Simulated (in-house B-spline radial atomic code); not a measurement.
**Ac⁷¹⁺: starting-point dependence of G0W0 and RPA**

Aim: see how far the highest quasi-particle level and the RPA correlation energy of Ac⁷¹⁺ depend on the orbitals that they are built on.

Program: an in-house B-spline radial atomic code, version 1. Level of theory: RPA, second order, AC-SOSEX and G0W0 (contour deformation) on a non-relativistic mean field, all electrons; no spin-orbit coupling, Breit or QED terms. These are calculated values, not measurements, unless marked.

## 1. The system

- element: actinium (Z = 89)
- charge: +71
- electrons: 18
- configuration: [Ne] 3s2 3p6
- Hamiltonian: non-relativistic, point nucleus
- starts: Hartree-Fock, PBE, LDA (VWN5), SCAN

Outer shells as boxes (Hund's rule):

Ac71+
```
[Ne] core
3s [↑↓]
3p [↑↓][↑↓][↑↓]
```

## 2. The run with the Hartree-Fock start

Settings, as recorded:

```ini
Z = 89
electrons = 18.0
configuration = [Ne] 3s2 3p6
hamiltonian = nr
method = hf
lmax = 9
spin_polarised = False
box_radius = 1.62
intervals = 47
```

Launch:

```sh
$ python run_gw.py task.json out
```

The settings of every run stand in task.json; they run in order.

Results of the run (chosen fields of its result record, rounded):

```text
{
  "status": "converged",
  "energies [hartree]": {
    "mean_field": -17818.12147,
    "exx_total": -17818.12147,
    "exchange": -196.3130039,
    "rpa": -1.7618602,
    "rpa_summed": -1.7531523,
    "direct_second_order": -1.923505,
    "second_order_exchange": 0.62065933,
    "sosex": 0.58509038
  },
  "rpa_by_multipole [hartree]": [-0.182908, -1.00648, -0.262393, -0.199621, -0.0541708, -0.0236372, -0.0119595, -0.00667142, -0.00399294, -0.00108295, -0.000236632],
  "polarisability [bohr^3: independent particles, RPA]": [0.00296146, 0.00205925],
  "gap [hartree]": 16.87243,
  "levels [hartree]": [
    {"name": "3p", "occ": 1, "e": -322.1529, "sx": -9.713778, "vxc": -9.713778, "sc": -0.0611356, "z": 0.9894275, "qp": -322.2152, "tail": -0.001191888},
    {"name": "3s", "occ": 1, "e": -330.4108, "sx": -10.6747, "vxc": -10.6747, "sc": 0.7433679, "z": 0.9415235, "qp": -329.6685, "tail": -0.001032006},
    {"name": "2p", "occ": 1, "e": -791.1188, "sx": -23.50917, "vxc": -23.50917, "sc": 0.3464935, "z": 0.9954654, "qp": -790.7732, "tail": -0.0009518659},
    {"name": "3d", "occ": 0, "e": -305.2805, "sx": -4.076279, "vxc": -4.076279, "sc": -0.08471648, "z": 0.9953783, "qp": -305.3667, "tail": -0.001501966}
  ]
}
```

Run time: 0.9 s. Hardware: 1 thread, shared host.

In the record, exx_total is the Hartree-Fock functional on the start's orbitals, rpa_summed the RPA energy up to lmax and rpa the same with the tail beyond it, gap the smallest same-spin excitation energy of the start. For a level, e is the start's value, sx and sc the exchange and correlation self-energies, vxc the start's own term, z the quasi-particle weight, and qp = e + sx − vxc + sc + tail. Deeper levels of weight under 0.85 meet poles of the self-energy and are not shown.

The 3p level moves from -8766.23 to -8767.92 eV (weight 0.99).

The largest part of the RPA energy comes from multipole 1 (57 % of the sum).

## 3. The run with the PBE start

Settings: those of step 2 with these lines changed.

```diff
@@ -4,3 +4,3 @@
 hamiltonian = nr
-method = hf
+method = pbe,pbe
 lmax = 9
```

From the record:

```text
{
  "status": "converged",
  "energies [hartree]": {
    "mean_field": -17818.36306,
    "exx_total": -17818.11096,
    "exchange": -196.2874014,
    "rpa": -2.027306,
    "rpa_summed": -2.0185697,
    "direct_second_order": -2.3299961,
    "second_order_exchange": 0.74356524,
    "sosex": 0.6769378
  },
  "rpa_by_multipole [hartree]": [-0.186287, -1.22281, -0.278714, -0.227967, -0.054889, -0.0238397, -0.0120329, -0.00670239, -0.00400751, -0.00108642, -0.000237335],
  "polarisability [bohr^3: independent particles, RPA]": [0.00434159, 0.00260514],
  "gap [hartree]": 11.08577,
  "levels [hartree]": [
    {"name": "3p", "occ": 1, "e": -319.5388, "sx": -9.735168, "vxc": -7.125565, "sc": -0.038326, "z": 0.9804045, "qp": -322.1879, "tail": -0.001181516},
    {"name": "2p", "occ": 1, "e": -783.2391, "sx": -23.49211, "vxc": -15.6236, "sc": 0.4000884, "z": 0.9930039, "qp": -790.7084, "tail": -0.000956069},
    {"name": "2s", "occ": 1, "e": -800.9396, "sx": -23.43378, "vxc": -14.26267, "sc": -0.006227142, "z": 0.9317871, "qp": -810.1178, "tail": -0.0008585892},
    {"name": "3d", "occ": 0, "e": -308.453, "sx": -4.095714, "vxc": -7.285131, "sc": -0.07841165, "z": 0.9924002, "qp": -305.3435, "tail": -0.001503495}
  ]
}
```

Run time: 1.1 s. Hardware: 1 thread, shared host.

Highest level 3p: -8695.09 eV in the start, -8767.18 eV after G0W0, weight 0.98.

## 4. The run with the LDA (VWN5) start

Settings: those of step 3 with these lines changed.

```diff
@@ -4,3 +4,3 @@
 hamiltonian = nr
-method = pbe,pbe
+method = lda,vwn
 lmax = 9
```

From the record:

```text
{
  "status": "converged",
  "energies [hartree]": {
    "mean_field": -17808.19136,
    "exx_total": -17818.10348,
    "exchange": -196.2272463,
    "rpa": -2.0340297,
    "rpa_summed": -2.0252949,
    "direct_second_order": -2.3413152,
    "second_order_exchange": 0.74693527,
    "sosex": 0.679289
  },
  "rpa_by_multipole [hartree]": [-0.18651, -1.22827, -0.27908, -0.228655, -0.0548797, -0.0238356, -0.0120308, -0.00670124, -0.00400683, -0.00108626, -0.000237288],
  "polarisability [bohr^3: independent particles, RPA]": [0.00438372, 0.0026195],
  "gap [hartree]": 10.96386,
  "levels [hartree]": [
    {"name": "3p", "occ": 1, "e": -319.4391, "sx": -9.73635, "vxc": -7.02102, "sc": -0.03563795, "z": 0.9799914, "qp": -322.1913, "tail": -0.001179879},
    {"name": "2p", "occ": 1, "e": -783.047, "sx": -23.48516, "vxc": -15.40586, "sc": 0.4027244, "z": 0.9928559, "qp": -790.7246, "tail": -0.0009528816},
    {"name": "2s", "occ": 1, "e": -800.6381, "sx": -23.42028, "vxc": -13.93536, "sc": 0.01292706, "z": 0.9436448, "qp": -810.1109, "tail": -0.0008686852},
    {"name": "3d", "occ": 0, "e": -308.4752, "sx": -4.096755, "vxc": -7.30295, "sc": -0.07823261, "z": 0.9922852, "qp": -305.3488, "tail": -0.001503115}
  ]
}
```

Run time: 0.9 s. Hardware: 1 thread, shared host.

G0W0 moves 3p down by 74.9 eV, to -8767.27 eV.

## 5. The run with the SCAN start

Settings: those of step 4 with these lines changed.

```diff
@@ -4,3 +4,3 @@
 hamiltonian = nr
-method = lda,vwn
+method = scan,scan
 lmax = 9
```

From the record:

```text
{
  "status": "converged",
  "energies [hartree]": {
    "mean_field": -17819.58915,
    "exx_total": -17818.11666,
    "exchange": -196.3039896,
    "rpa": -1.9966659,
    "rpa_summed": -1.9879702,
    "direct_second_order": -2.2817228,
    "second_order_exchange": 0.72877462,
    "sosex": 0.66607568
  },
  "rpa_by_multipole [hartree]": [-0.185378, -1.19957, -0.276195, -0.224501, -0.0546427, -0.0237321, -0.011978, -0.00667159, -0.00398898, -0.00108147, -0.000236207],
  "polarisability [bohr^3: independent particles, RPA]": [0.00419171, 0.00255384],
  "gap [hartree]": 11.53108,
  "levels [hartree]": [
    {"name": "3p", "occ": 1, "e": -319.7689, "sx": -9.72771, "vxc": -7.343525, "sc": -0.04425004, "z": 0.981751, "qp": -322.1985, "tail": -0.001177303},
    {"name": "2p", "occ": 1, "e": -784.3007, "sx": -23.49637, "vxc": -16.67748, "sc": 0.3877128, "z": 0.9932911, "qp": -790.7328, "tail": -0.0009485153},
    {"name": "3d", "occ": 0, "e": -308.2378, "sx": -4.091374, "vxc": -7.05507, "sc": -0.07739973, "z": 0.992815, "qp": -305.353, "tail": -0.001495861}
  ]
}
```

It took 0.9 s on 1 thread, shared host.

The 3p level moves from -8701.35 to -8767.47 eV (weight 0.98).

## 6. The members side by side

| start | level | mean field (eV) | G0W0 (eV) | weight | RPA (hartree) | RPA+SOSEX (hartree) | α, direct RPA (bohr³) | time | miss (eV) |
| --- | --- | --- | --- | --- | --- | --- | --- | --- | --- |
| Hartree-Fock | 3p | -8766.23 | -8767.92 | 0.989 | -1.76186 | -1.17677 | 0.002059 | 0.9 s | -202 |
| PBE | 3p | -8695.09 | -8767.18 | 0.980 | -2.02731 | -1.35037 | 0.002605 | 1.1 s | -203 |
| LDA (VWN5) | 3p | -8692.38 | -8767.27 | 0.980 | -2.03403 | -1.35474 | 0.002619 | 0.9 s | -203 |
| SCAN | 3p | -8701.35 | -8767.47 | 0.982 | -1.99667 | -1.33059 | 0.002554 | 0.9 s | -203 |

The miss is the G0W0 removal energy (the level with its sign changed) less the tabulated theoretical ionisation energy, 8970.0 ± 60 eV. Times are single runs on a shared host.

## 7. Summary of results

```
                                          quantity                                                               value
   highest level, mean field (range over the runs)                                             -8766.23 to -8692.38 eV
         highest level, G0W0 (range over the runs)                                             -8767.92 to -8767.18 eV
                            RPA correlation energy                                            -2.034 to -1.762 hartree
                                         RPA+SOSEX                                          -1.3547 to -1.1768 hartree
tabulated theoretical ionisation energy (3p shell)  8970.0 ± 60 eV (NIST Atomic Spectra Database, ionization energies)
               G0W0 removal energy less that value                                                     -203 to -202 eV
```

**Reading.** G0W0 turns a spread of 73.8 eV among the starts into one of 0.74 eV, 1.0 % of it. On the semilocal starts the correction is downwards, 66 to 75 eV, since their self-interaction lifts occupied levels. RPA gives the most correlation on LDA (VWN5) and the least on Hartree-Fock (13 % apart); over the runs it loosely follows the gap of the start, as smaller excitation energies give more correlation. All runs miss the tabulated theoretical ionisation energy, 8970.0 ± 60 eV, by about -203 eV (-2.3 %), far more than they differ among themselves. Relativity is left out, and for this shell its effect can be as large as the miss, so the comparison tests the Hamiltonian as much as the method. Read as a removal energy, the bare PBE level is off by -275 eV (-3.1 %) and the nearest bare level, Hartree-Fock's, by -204 eV. For so heavy an element the non-relativistic levels are a model, not the real atom's.
